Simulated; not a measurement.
# Cu6Mo: what a guessed cell relaxes into, part 2 of 3

Where does this trial cell of Cu6Mo go when cell and atoms are let free?

DFT PBE, scalar-relativistic, plane waves, PAW. Earlier steps stand in the parts before.

## 3. Coarse relaxation

Contents of input.yaml:

```yaml
crystal:
  lattice:
    - [4.76800393, 0.0, 0.0]
    - [0.0, 4.76800393, 0.0]
    - [0.0, 0.0, 4.76800393]
  atoms:
    - { symbol: Cu, position: [0.20999999, 0.5, 0.5] }
    - { symbol: Cu, position: [0.5, 0.20999999, 0.5] }
    - { symbol: Cu, position: [0.79000001, 0.5, 0.5] }
    - { symbol: Cu, position: [0.5, 0.79000001, 0.5] }
    - { symbol: Cu, position: [0.5, 0.5, 0.20999999] }
    - { symbol: Cu, position: [0.5, 0.5, 0.79000001] }
    - { symbol: Mo, position: [0.0, 0.0, 0.0] }
basis:
  ecutwfc: 420
kpoints:
  mp_grid: { grid: [4, 4, 4] }
hamiltonian:
  xc: pbe
scf:
  occupations: { method: gaussian, width: 0.1 }
  lower_state_search: "off"
output:
  forces: true
  stress: true
  eigenvalues: true
relax:
  adjacent_minimum: "off"
  f_tol: 0.04
  max_steps: 70
  cell: { stress_tol: 0.4 }
```

Command:

```sh
> dft run input.yaml --threads 1 --pin off --max-ram 2560MiB --backend cpu --events-out ev --progress --plain --runs-dir out
```

Output:

```text
Warning: RAYON_NUM_THREADS=1 ignored (pool sized by the plan → 1); use --threads N
Engine: dft, aarch64-unknown-linux-gnu
Pseudopotentials: kind: paw
Pseudopotential: Cu, paw, valence charge 19, recommended cutoff 420 eV (normal), Cu.paw
Pseudopotential: Mo, paw, valence charge 14, recommended cutoff 420 eV (normal), Mo.paw
Functional definition: PBE
  parameter kappa = 0.804
  parameter beta = 0.06672455060314922
  exchange = pbe_x(kappa = kappa, mu = beta*pi^2/3)
  correlation = pbe_c(beta = beta)
Crystal: 7 atoms, lattice volume = 108.395 Å³
Basis set: ecut = 420 eV, 2103 PW (Γ), exchange–correlation on 64×64×64 points (8 copies of the dense FFT grid, shifted against one another)
Bands: 77, of which v1, the nominal top of the filled ones, is band 64 counted from 1 (63 counted from 0)
Symmetry: 48 space group operations
Space group: Pm-3m (ITA 221), of the structure as read, at distance tolerance 4.8e-5 Å
k-points: 10 of 64
Non-local potential: Cu, projectors of the file, l = 0: 3, l = 1: 2, l = 2: 3, l = 3: 1
Non-local potential: Mo, projectors of the file, l = 0: 3, l = 1: 2, l = 2: 2, l = 3: 1
PAW form: soft (Blöchl's): semilocal exchange-correlation on the pseudo side does not see the compensation charge
PAW one-centre angular grid: Cu, 590 points (default); XC on 64 Gauss nodes
PAW one-centre angular grid: Mo, 590 points (default); XC on 64 Gauss nodes
Initial density: superposition of atomic densities (neutral atoms: chi_scale 0, normalization atom), corrected by the library's trained network
Initial wavefunctions: pseudopotential atomic-orbital guess
Functional: x = pbe(κ = 0.804, μ = 0.2195149727645171), c = pbe(β = 0.06672455060314922)
SCF iter   1: F=—  HF=-44684.343737 eV  |F-HF|=—  |Δ(HF+E_count)|=         —  Δρ=1.24e-2  dr2=1.09e-1  ethr=1.77e-3  ⟨swp⟩=5.2  Hψ=2814  notcnv=0  defer=9
preconditioner: auto → LDOS  [metal: Δε(μ)=0.020 eV  Ē_g=7.918 eV  σ=0.100 eV  W_gap=0.11  n_scr=32 (ndim 8)  ℏωp=30.3 eV  f_vac=0.054  D(μ)=11.95/eV (n_scr^D=170)  β→1.0]
SCF iter   2: F=—  HF=-44684.378831 eV  |F-HF|=—  |Δ(HF+E_count)|=   3.51e-2  Δρ=1.66e-2  dr2=1.47e-1  ethr=8.55e-5  ⟨swp⟩=2.0  Hψ=1610  notcnv=0  defer=50
SCF iter   3: F=—  HF=-44684.337492 eV  |F-HF|=—  |Δ(HF+E_count)|=   4.13e-2  Δρ=8.11e-3  dr2=5.68e-2  ethr=8.55e-5  ⟨swp⟩=2.2  Hψ=1426  notcnv=0  defer=50
SCF iter   4: F=—  HF=-44684.330255 eV  |F-HF|=—  |Δ(HF+E_count)|=   7.24e-3  Δρ=3.82e-3  dr2=1.53e-2  ethr=4.44e-5  ⟨swp⟩=1.3  Hψ=756  notcnv=0  defer=49
SCF iter   5: F=—  HF=-44684.328548 eV  |F-HF|=—  |Δ(HF+E_count)|=   1.71e-3  Δρ=1.40e-3  dr2=2.60e-3  ethr=1.20e-5  ⟨swp⟩=1.0  Hψ=757  notcnv=0  defer=47
SCF iter   6: F=—  HF=-44684.328285 eV  |F-HF|=—  |Δ(HF+E_count)|=   2.64e-4  Δρ=2.20e-4  dr2=7.86e-5  ethr=2.03e-6  ⟨swp⟩=1.9  Hψ=829  notcnv=0  defer=47
SCF iter   7: F=—  HF=-44684.328214 eV  |F-HF|=—  |Δ(HF+E_count)|=   7.07e-5  Δρ=4.57e-5  dr2=1.81e-6  ethr=6.14e-8  ⟨swp⟩=1.6  Hψ=782  notcnv=0  defer=47
SCF iter   8: F=—  HF=-44684.328215 eV  |F-HF|=—  |Δ(HF+E_count)|=   7.33e-7  Δρ=2.41e-5  dr2=9.47e-7  ethr=1.42e-9  ⟨swp⟩=2.0  Hψ=1039  notcnv=0  defer=47
SCF iter   9: F=-44684.328215 eV  HF=-44684.328215 eV  |F-HF|=1.49e-9  |Δ(HF+E_count)|=   1.78e-8  Δρ=1.64e-6  dr2=3.03e-9  ethr=7.81e-11  ⟨swp⟩=7.4  Hψ=3435  notcnv=0
SCF 1 converged in 9 iterations: F = -44684.328215 eV  dr2 = 3.03e-9
relax step   1: F+E_penalty+E_count = -44684.32821483 eV  Δ(F+E_penalty+E_count) = +0.000e0 eV  max|allowed force component| = 1.252e1 eV/Å  Δτ_max = 0.0000 Å  P = +68.940 GPa  Ω = 108.395 Å³  (9 SCF iters, dr2 threshold 1.00e-7 eV, accepted)
Crystal: 7 atoms, lattice volume = 125.159 Å³
Basis set: ecut = 420 eV, 2469 PW (Γ), exchange–correlation on 64×64×64 points (8 copies of the dense FFT grid, shifted against one another)
Initial density: handed on by an earlier stage of this run
Initial wavefunctions: those handed on with the density
iter 1 solved again at ethr=1.03e-3 eV; its pass at ethr=3.10e-3 eV (dr2=1.31e0 eV) is discarded
SCF iter   1: F=—  HF=-44691.302755 eV  |F-HF|=—  |Δ(HF+E_count)|=         —  Δρ=2.17e-2  dr2=1.31e0  ethr=1.03e-3  ⟨swp⟩=1.5  Hψ=4038  notcnv=0
preconditioner: auto → LDOS  [metal: Δε(μ)=0.023 eV  Ē_g=6.964 eV  σ=0.100 eV  W_gap=0.13  n_scr=32 (ndim 8)  ℏωp=28.2 eV  f_vac=0.063  D(μ)=14.63/eV (n_scr^D=202)  β→1.0]
SCF iter   2: F=—  HF=-44691.231676 eV  |F-HF|=—  |Δ(HF+E_count)|=   7.11e-2  Δρ=2.38e-2  dr2=4.32e-1  ethr=1.02e-3  ⟨swp⟩=2.0  Hψ=1260  notcnv=0
SCF iter   3: F=—  HF=-44691.217004 eV  |F-HF|=—  |Δ(HF+E_count)|=   1.47e-2  Δρ=1.05e-2  dr2=2.00e-1  ethr=3.37e-4  ⟨swp⟩=2.0  Hψ=1330  notcnv=0  defer=50
SCF iter   4: F=—  HF=-44691.195117 eV  |F-HF|=—  |Δ(HF+E_count)|=   2.19e-2  Δρ=8.32e-3  dr2=1.97e-1  ethr=1.56e-4  ⟨swp⟩=2.0  Hψ=1151  notcnv=0  defer=50
SCF iter   5: F=—  HF=-44691.187117 eV  |F-HF|=—  |Δ(HF+E_count)|=   8.00e-3  Δρ=4.82e-3  dr2=3.91e-2  ethr=1.54e-4  ⟨swp⟩=1.0  Hψ=720  notcnv=0  defer=50
SCF iter   6: F=—  HF=-44691.183865 eV  |F-HF|=—  |Δ(HF+E_count)|=   3.25e-3  Δρ=1.02e-3  dr2=1.88e-3  ethr=3.06e-5  ⟨swp⟩=1.4  Hψ=875  notcnv=0  defer=50
SCF iter   7: F=—  HF=-44691.184030 eV  |F-HF|=—  |Δ(HF+E_count)|=   1.65e-4  Δρ=1.72e-4  dr2=2.21e-5  ethr=1.47e-6  ⟨swp⟩=1.4  Hψ=910  notcnv=0  defer=50
SCF iter   8: F=—  HF=-44691.183886 eV  |F-HF|=—  |Δ(HF+E_count)|=   1.44e-4  Δρ=2.46e-5  dr2=7.39e-7  ethr=1.73e-8  ⟨swp⟩=2.0  Hψ=1101  notcnv=0  defer=50
SCF iter   9: F=-44691.183886 eV  HF=-44691.183886 eV  |F-HF|=9.13e-9  |Δ(HF+E_count)|=   3.44e-7  Δρ=6.06e-6  dr2=4.88e-8  ethr=5.47e-10  ⟨swp⟩=8.4  Hψ=3360  notcnv=0
SCF 2 converged in 9 iterations: F = -44691.183886 eV  dr2 = 4.88e-8
relax step   2: F+E_penalty+E_count = -44691.18388598 eV  Δ(F+E_penalty+E_count) = -6.856e0 eV  max|allowed force component| = 2.538e0 eV/Å  Δτ_max = 0.0513 Å  P = +26.456 GPa  Ω = 125.159 Å³  energy of the carried Pulay correction = -1.037e-2 eV  (9 SCF iters, dr2 threshold 7.00e-7 eV, accepted)
Crystal: 7 atoms, lattice volume = 143.762 Å³
Basis set: ecut = 420 eV, 2801 PW (Γ), exchange–correlation on 64×64×64 points (8 copies of the dense FFT grid, shifted against one another)
iter 1 solved again at ethr=1.08e-3 eV; its pass at ethr=3.10e-3 eV (dr2=1.38e0 eV) is discarded
SCF iter   1: F=—  HF=-44693.206480 eV  |F-HF|=—  |Δ(HF+E_count)|=         —  Δρ=2.42e-2  dr2=1.39e0  ethr=1.08e-3  ⟨swp⟩=2.1  Hψ=3838  notcnv=0
preconditioner: auto → LDOS  [metal: Δε(μ)=0.021 eV  Ē_g=6.305 eV  σ=0.100 eV  W_gap=0.12  n_scr=32 (ndim 8)  ℏωp=26.3 eV  f_vac=0.099  D(μ)=18.29/eV (n_scr^D=256)  β→1.0]
SCF iter   2: F=—  HF=-44693.169493 eV  |F-HF|=—  |Δ(HF+E_count)|=   3.70e-2  Δρ=3.52e-2  dr2=9.97e-1  ethr=1.08e-3  ⟨swp⟩=2.5  Hψ=1270  notcnv=0
SCF iter   3: F=—  HF=-44693.005363 eV  |F-HF|=—  |Δ(HF+E_count)|=   1.64e-1  Δρ=5.24e-3  dr2=9.55e-2  ethr=7.79e-4  ⟨swp⟩=2.0  Hψ=1330  notcnv=0  defer=39
SCF iter   4: F=—  HF=-44693.012152 eV  |F-HF|=—  |Δ(HF+E_count)|=   6.79e-3  Δρ=7.05e-3  dr2=1.06e-1  ethr=7.46e-5  ⟨swp⟩=2.2  Hψ=872  notcnv=0  defer=39
SCF iter   5: F=—  HF=-44693.011089 eV  |F-HF|=—  |Δ(HF+E_count)|=   1.06e-3  Δρ=5.51e-3  dr2=5.08e-2  ethr=7.46e-5  ⟨swp⟩=1.0  Hψ=731  notcnv=0  defer=39
SCF iter   6: F=—  HF=-44693.006421 eV  |F-HF|=—  |Δ(HF+E_count)|=   4.67e-3  Δρ=1.20e-3  dr2=2.64e-3  ethr=3.97e-5  ⟨swp⟩=1.0  Hψ=731  notcnv=0  defer=39
SCF iter   7: F=—  HF=-44693.006644 eV  |F-HF|=—  |Δ(HF+E_count)|=   2.23e-4  Δρ=2.80e-4  dr2=8.26e-5  ethr=2.06e-6  ⟨swp⟩=2.0  Hψ=1048  notcnv=0  defer=39
SCF iter   8: F=—  HF=-44693.006508 eV  |F-HF|=—  |Δ(HF+E_count)|=   1.36e-4  Δρ=1.09e-4  dr2=9.47e-6  ethr=6.45e-8  ⟨swp⟩=2.0  Hψ=1089  notcnv=0  defer=39
SCF iter   9: F=-44693.006507 eV  HF=-44693.006507 eV  |F-HF|=2.22e-7  |Δ(HF+E_count)|=   5.84e-7  Δρ=2.14e-5  dr2=4.36e-7  ethr=5.47e-10  ⟨swp⟩=7.7  Hψ=3576  notcnv=0
SCF 3 converged in 9 iterations: F = -44693.006507 eV  dr2 = 4.36e-7
relax step   3: F+E_penalty+E_count = -44693.00650694 eV  Δ(F+E_penalty+E_count) = -1.823e0 eV  max|allowed force component| = 1.540e0 eV/Å  Δτ_max = 0.0062 Å  P = +8.020 GPa  Ω = 143.762 Å³  energy of the carried Pulay correction = -2.029e-2 eV  (9 SCF iters, dr2 threshold 7.00e-7 eV, accepted)
[... 14 lines left out ...]
relax step   4: F+E_penalty+E_count = -44693.30177725 eV  Δ(F+E_penalty+E_count) = -2.953e-1 eV  max|allowed force component| = 5.053e-1 eV/Å  Δτ_max = 0.0090 Å  P = +0.974 GPa  Ω = 152.475 Å³  energy of the carried Pulay correction = -2.445e-2 eV  (9 SCF iters, dr2 threshold 7.00e-7 eV, accepted)
[... 13 lines left out ...]
relax step   5: F+E_penalty+E_count = -44693.31680837 eV  Δ(F+E_penalty+E_count) = -1.503e-2 eV  max|allowed force component| = 1.284e-1 eV/Å  Δτ_max = 0.0058 Å  P = -0.010 GPa  Ω = 153.562 Å³  energy of the carried Pulay correction = -2.495e-2 eV  (8 SCF iters, dr2 threshold 7.00e-7 eV, accepted)
[... 10 lines left out ...]
relax step   6: F+E_penalty+E_count = -44693.31785553 eV  Δ(F+E_penalty+E_count) = -1.047e-3 eV  max|allowed force component| = 5.631e-4 eV/Å  Δτ_max = 0.0023 Å  P = +0.003 GPa  Ω = 153.436 Å³  energy of the carried Pulay correction = -2.490e-2 eV  (6 SCF iters, dr2 threshold 7.00e-7 eV, accepted)
[... 16 lines left out ...]
relax step   7: F+E_penalty+E_count = -44693.58917293 eV  Δ(F+E_penalty+E_count) = -2.713e-1 eV  max|allowed force component| = 1.496e-2 eV/Å  Δτ_max = 0.0000 Å  P = +3.757 GPa  Ω = 153.436 Å³  stress off target by 3.76e0 GPa  SCF on the basis re-selected at this cell (its energy is not comparable with the rows above)  (11 SCF iters)
[... 14 lines left out ...]
relax step   8: F+E_penalty+E_count = -44693.68207506 eV  Δ(F+E_penalty+E_count) = -9.290e-2 eV  max|allowed force component| = 6.225e-3 eV/Å  Δτ_max = 0.0032 Å  P = +1.616 GPa  Ω = 159.200 Å³  energy of the carried Pulay correction = -2.573e-3 eV  (8 SCF iters, dr2 threshold 7.00e-7 eV, accepted)
[... 13 lines left out ...]
relax step   9: F+E_penalty+E_count = -44693.70416419 eV  Δ(F+E_penalty+E_count) = -2.209e-2 eV  max|allowed force component| = 5.881e-3 eV/Å  Δτ_max = 0.0032 Å  P = -0.156 GPa  Ω = 165.118 Å³  energy of the carried Pulay correction = -6.386e-3 eV  (8 SCF iters, dr2 threshold 7.00e-7 eV, accepted)
Basis set: ecut = 420 eV, 3239 PW (Γ), exchange–correlation on 80×80×80 points (8 copies of the dense FFT grid, shifted against one another)
iter 1 solved again at ethr=9.64e-7 eV; its pass at ethr=3.10e-3 eV (dr2=1.23e-3 eV) is discarded
SCF iter   1: F=—  HF=-44693.681781 eV  |F-HF|=—  |Δ(HF+E_count)|=         —  Δρ=9.40e-4  dr2=1.35e-4  ethr=9.64e-7  ⟨swp⟩=3.1  Hψ=4505  notcnv=0
preconditioner: auto → LDOS  [metal: Δε(μ)=0.009 eV  Ē_g=5.587 eV  σ=0.100 eV  W_gap=0.05  n_scr=56 (ndim 8)  ℏωp=24.5 eV  f_vac=0.155  D(μ)=22.30/eV (n_scr^D=340)  β→1.0]
SCF iter   2: F=—  HF=-44693.707660 eV  |F-HF|=—  |Δ(HF+E_count)|=   2.59e-2  Δρ=1.65e-4  dr2=5.21e-5  ethr=1.05e-7  ⟨swp⟩=2.3  Hψ=1149  notcnv=0
SCF iter   3: F=—  HF=-44693.707667 eV  |F-HF|=—  |Δ(HF+E_count)|=   7.41e-6  Δρ=1.14e-4  dr2=1.41e-5  ethr=4.07e-8  ⟨swp⟩=2.0  Hψ=1111  notcnv=0
SCF iter   4: F=—  HF=-44693.707621 eV  |F-HF|=—  |Δ(HF+E_count)|=   4.60e-5  Δρ=8.73e-5  dr2=8.99e-6  ethr=1.10e-8  ⟨swp⟩=2.0  Hψ=1100  notcnv=0
SCF iter   5: F=—  HF=-44693.707683 eV  |F-HF|=—  |Δ(HF+E_count)|=   6.17e-5  Δρ=3.43e-5  dr2=3.50e-6  ethr=7.03e-9  ⟨swp⟩=2.0  Hψ=1098  notcnv=0
SCF iter   6: F=—  HF=-44693.707686 eV  |F-HF|=—  |Δ(HF+E_count)|=   3.70e-6  Δρ=2.96e-5  dr2=2.13e-6  ethr=2.74e-9  ⟨swp⟩=1.0  Hψ=770  notcnv=0
SCF iter   7: F=—  HF=-44693.707689 eV  |F-HF|=—  |Δ(HF+E_count)|=   2.67e-6  Δρ=7.69e-6  dr2=1.36e-7  ethr=1.66e-9  ⟨swp⟩=1.0  Hψ=770  notcnv=0
SCF iter   8: F=—  HF=-44693.707689 eV  |F-HF|=—  |Δ(HF+E_count)|=   3.74e-7  Δρ=1.70e-6  dr2=6.27e-9  ethr=1.06e-10  ⟨swp⟩=1.9  Hψ=794  notcnv=0
SCF iter   9: F=-44693.707690 eV  HF=-44693.707690 eV  |F-HF|=1.31e-10  |Δ(HF+E_count)|=   1.67e-8  Δρ=3.65e-7  dr2=3.08e-10  ethr=3.50e-12  ⟨swp⟩=3.8  Hψ=2268  notcnv=0
SCF 10 converged in 9 iterations: F = -44693.707690 eV  dr2 = 3.08e-10
relax step  10: F+E_penalty+E_count = -44693.70768951 eV  Δ(F+E_penalty+E_count) = -3.525e-3 eV  max|allowed force component| = 6.373e-3 eV/Å  Δτ_max = 0.0000 Å  P = -0.231 GPa  Ω = 165.118 Å³  stress off target by 2.31e-1 GPa  SCF on the basis re-selected at this cell (its energy is not comparable with the rows above)  (9 SCF iters)
basis re-selected at this cell: Δ(F+E_penalty+E_count) = -3.525e-3 eV, ΔP = -0.075 GPa vs the last step (what re-selecting the basis moved, of the pressure what is left beyond the Pulay correction that the steps carried, after the strain that the cell walked since its last selection, with what the two solves' SCF thresholds leave and, on support functions, any second-order correction that the steps lacked; it is no measure of the basis error at this ecutwfc). The dense FFT grid was sized anew with the basis: this SCF ran on 40×40×40 points, the steps before it on 36×36×36, so part of this shift can come from that change (see relax.cell in the input reference). This SCF's stress stands 2.31e-1 GPa from its target on what of the cell is left free (relax.cell.stress_tol is 4.00e-1 GPa) and its largest allowed force component is 6.37e-3 eV/Å (relax.f_tol is 4.00e-2 eV/Å): within both
SCF converged after 9 iterations
Free energy (F): -44693.707690 eV
Harris-Foulkes:  -44693.707690 eV  (|F-HF|=1.31e-10)
Internal energy: -44693.596597 eV  (E = F + TS)
E sigma→0 (E₀):  -44693.652143 eV
Entropy (-TS):   -0.111093 eV (-15.870 meV/atom)
Fermi energy:    7.082878 eV
--- Per-component energies (eV) ---
  E_band       = -3438.849127
  E_kinetic    = 2233.401616
  E_local      = -40883.175359  (includes V_loc(G=0)·N_el)
  E_nonlocal   = 2508.865910
  E_hartree    = 18246.387238
  E_xc         = -704.428405
  E_vxc        = -899.856351  (∫ρ·V_xc dr)
  E_paw        = -13198.517655  (= ΣΔE_a)
  E_vpaw       = -2890.859812  (= ΣTr[D̂ρ^β])
  E_aug_tail   = 0.001810  (compensation charges beyond the density's cutoff)
  E_ewald      = -12896.131751
  E_smearing   = -0.111093  (= −TS)
  E_closure    = 0.000000  (closes the sum)
  Σ components = -44693.707690   (vs F -44693.707690, Δ=0.00e0)
--- Forces (eV/Å), atoms counted from 1 ---
  atom   1  Cu     0.00637344     0.00000000    -0.00000000
  atom   2  Cu     0.00000000     0.00637344     0.00000000
  atom   3  Cu    -0.00637344    -0.00000000     0.00000000
  atom   4  Cu    -0.00000000    -0.00637344    -0.00000000
  atom   5  Cu    -0.00000000    -0.00000000     0.00637344
  atom   6  Cu     0.00000000     0.00000000    -0.00637344
  atom   7  Mo     0.00000000     0.00000000     0.00000000
  max |Σ_I F_I| component: 7.37e-18 eV/Å
--- Stress (GPa, compression-positive) ---
       -0.230737       0.000000      -0.000000
       -0.000000      -0.230737      -0.000000
       -0.000000      -0.000000      -0.230737
  P = ⅓ Tr σ = -0.2307 GPa (-2.307 kbar)
--- Band table (eV; the first three rows and the last of 10) ---
  k-point 0: bands = ["-105.0335", "-105.0100", "-105.0100", "-104.9971", "-104.9971", "-104.9971", "-62.7098", "-62.5838", "-62.5838", "-62.4796", "-62.4796", "-62.4796", "-62.3533", "-62.3533", "-62.3533", "-62.3209", "-62.3209", "-62.3209", "-62.3187", "-62.3187", "-62.3187", "-62.2706", "-62.2706", "-62.2706", "-53.9192", "-27.9892", "-27.9892", "-27.9892", "0.0884", "2.9228", "3.2755", "3.2755", "3.2755", "3.9085", "3.9085", "3.9085", "4.0043", "4.0043", "4.1404", "4.1404", "4.2391", "4.3509", "4.3509", "4.3509", "5.1108", "5.1108", "5.1108", "5.1316", "5.1316", "5.1316", "5.1760", "5.1760", "5.1760", "5.5666", "5.5666", "5.8106", "6.2016", "6.2016", "6.2016", "6.6844", "6.6844", "6.9486", "7.1545", "7.1545", "7.1545", "7.1925", "7.1925", "7.1925", "8.1975", "8.1975", "10.5894", "12.7946", "12.7946", "12.7946", "13.2649", "13.2649", "13.2649"]
  k-point 1: bands = ["-105.0318", "-105.0138", "-105.0100", "-104.9971", "-104.9971", "-104.9949", "-62.6997", "-62.6070", "-62.5838", "-62.4792", "-62.4792", "-62.4624", "-62.3582", "-62.3582", "-62.3532", "-62.3228", "-62.3209", "-62.3199", "-62.3199", "-62.3120", "-62.3120", "-62.2737", "-62.2737", "-62.2706", "-53.9192", "-27.9892", "-27.9892", "-27.9892", "0.2734", "2.9589", "3.1128", "3.3376", "3.3376", "3.7732", "3.7732", "3.9332", "4.0643", "4.0794", "4.1325", "4.1779", "4.1786", "4.3364", "4.4783", "4.4783", "4.7816", "4.9626", "4.9626", "5.0451", "5.1290", "5.1290", "5.1965", "5.3451", "5.3451", "5.5200", "5.5665", "5.6773", "5.8460", "5.9557", "5.9557", "6.2016", "6.8198", "6.9413", "6.9416", "6.9416", "7.1686", "7.6894", "7.9045", "7.9045", "8.0136", "9.7455", "9.9955", "10.9478", "10.9478", "12.7083", "12.7437", "13.3584", "13.6443"]
  k-point 2: bands = ["-105.0295", "-105.0178", "-105.0100", "-104.9971", "-104.9971", "-104.9933", "-62.6840", "-62.6327", "-62.5838", "-62.4789", "-62.4789", "-62.4478", "-62.3621", "-62.3621", "-62.3532", "-62.3274", "-62.3209", "-62.3198", "-62.3198", "-62.3044", "-62.3044", "-62.2779", "-62.2779", "-62.2706", "-53.9192", "-27.9893", "-27.9891", "-27.9891", "0.5100", "2.6372", "3.3502", "3.4524", "3.4524", "3.6079", "3.6079", "3.9737", "4.0488", "4.0931", "4.1052", "4.2004", "4.2111", "4.3003", "4.3027", "4.6237", "4.6237", "4.8431", "4.8431", "4.8879", "5.1166", "5.1166", "5.3198", "5.4317", "5.4680", "5.5236", "5.5236", "5.5663", "5.6958", "5.6958", "5.8758", "6.2016", "6.8963", "6.8963", "7.0113", "7.1827", "7.2091", "7.7321", "7.7703", "8.7817", "8.7817", "9.0920", "9.6291", "9.6291", "11.9576", "12.3513", "12.6920", "13.1626", "14.3037"]
  k-point 9: bands = ["-105.0178", "-105.0178", "-105.0178", "-105.0128", "-104.9892", "-104.9892", "-62.6323", "-62.6323", "-62.6323", "-62.5488", "-62.4216", "-62.4216", "-62.3694", "-62.3694", "-62.3694", "-62.3116", "-62.3116", "-62.3116", "-62.3047", "-62.3047", "-62.3047", "-62.2867", "-62.2867", "-62.2867", "-53.9192", "-27.9892", "-27.9892", "-27.9892", "1.5871", "2.8632", "2.8632", "2.8632", "3.3902", "3.3902", "3.3902", "3.8439", "4.0787", "4.1785", "4.1785", "4.1785", "4.4801", "4.4801", "4.5721", "4.5721", "4.5721", "4.9653", "4.9653", "4.9653", "5.0118", "5.0118", "5.0118", "5.3467", "5.3467", "5.7220", "5.7220", "5.7220", "5.9284", "5.9284", "5.9284", "5.9914", "6.0127", "6.0127", "7.2589", "7.2589", "7.5440", "7.5440", "7.5440", "7.6981", "7.6981", "7.6981", "8.1134", "13.2821", "13.2821", "13.2821", "15.5127", "15.5127", "15.5127"]
--- Relaxed structure (8 steps of the walk, 8 accepted, 2 SCFs on fresh bases) ---
  F+E_penalty+E_count = -44693.70768951 eV   max|allowed force component| = 6.373e-3 eV/Å   (the final SCF, on the basis selected at the relaxed cell)
  cell:  # Å, volume = 165.1180 Å³
    - [5.486114255564621, -6.676557140542417e-33, 3.9762428643494805e-33]
    - [-6.676557140542417e-33, 5.486114255564621, 1.2839532962581572e-34]
    - [4.4898241828527436e-33, 3.851859888774472e-34, 5.486114255564621]
  atoms:
    - { symbol: Cu, position: [0.1983078064089094, 0.5, 0.5] }
    - { symbol: Cu, position: [0.5, 0.1983078064089094, 0.5] }
    - { symbol: Cu, position: [0.8016921935910907, 0.5, 0.5] }
    - { symbol: Cu, position: [0.5, 0.8016921935910907, 0.5] }
    - { symbol: Cu, position: [0.5, 0.5, 0.1983078064089094] }
    - { symbol: Cu, position: [0.5, 0.5, 0.8016921935910907] }
    - { symbol: Mo, position: [1.5592539964113972e-18, 2.338880994617098e-19, 5.197513321371313e-20] }
```

Wall time 66 s (1 thread of Arm Neoverse V2, shared host); peak memory 0.47 GiB.

The steps of the relaxation:

```
step  E - E(step 1) (eV/cell)  largest force component (eV/Å)  pressure (GPa)  volume (Å³)
   1                   0.0000                         12.5185           68.94       108.40
   2                  -6.8557                          2.5377           26.46       125.16
   3                  -8.6783                          1.5397            8.02       143.76
   4                  -8.9736                          0.5053            0.97       152.48
   5                  -8.9886                          0.1284           -0.01       153.56
   6                  -8.9896                          0.0006            0.00       153.44
   7                  -9.2610                          0.0150            3.76       153.44
   8                  -9.3539                          0.0062            1.62       159.20
   9                  -9.3759                          0.0059           -0.16       165.12
  10                  -9.3795                          0.0064           -0.23       165.12
```

Step 1 is the start. Steps 7, 10 each repeat the geometry before them on a plane-wave basis chosen anew, so the energy can jump there without any move.

|  | before | after | change |
| --- | --- | --- | --- |
| a (Å) | 4.768 | 5.486 | +15.1 % |
| b (Å) | 4.768 | 5.486 | +15.1 % |
| c (Å) | 4.768 | 5.486 | +15.1 % |
| volume (Å³/atom) | 15.49 | 23.59 | +52.3 % |
| shortest distance (Å) | 1.955 | 2.176 | +11.3 % |
| space group (0.01 Å) | Pm-3m | Pm-3m | same |

The run keeps the 48 symmetry operations of the start, so it could not have lowered the symmetry.

(Continued in part 3 of 3.)
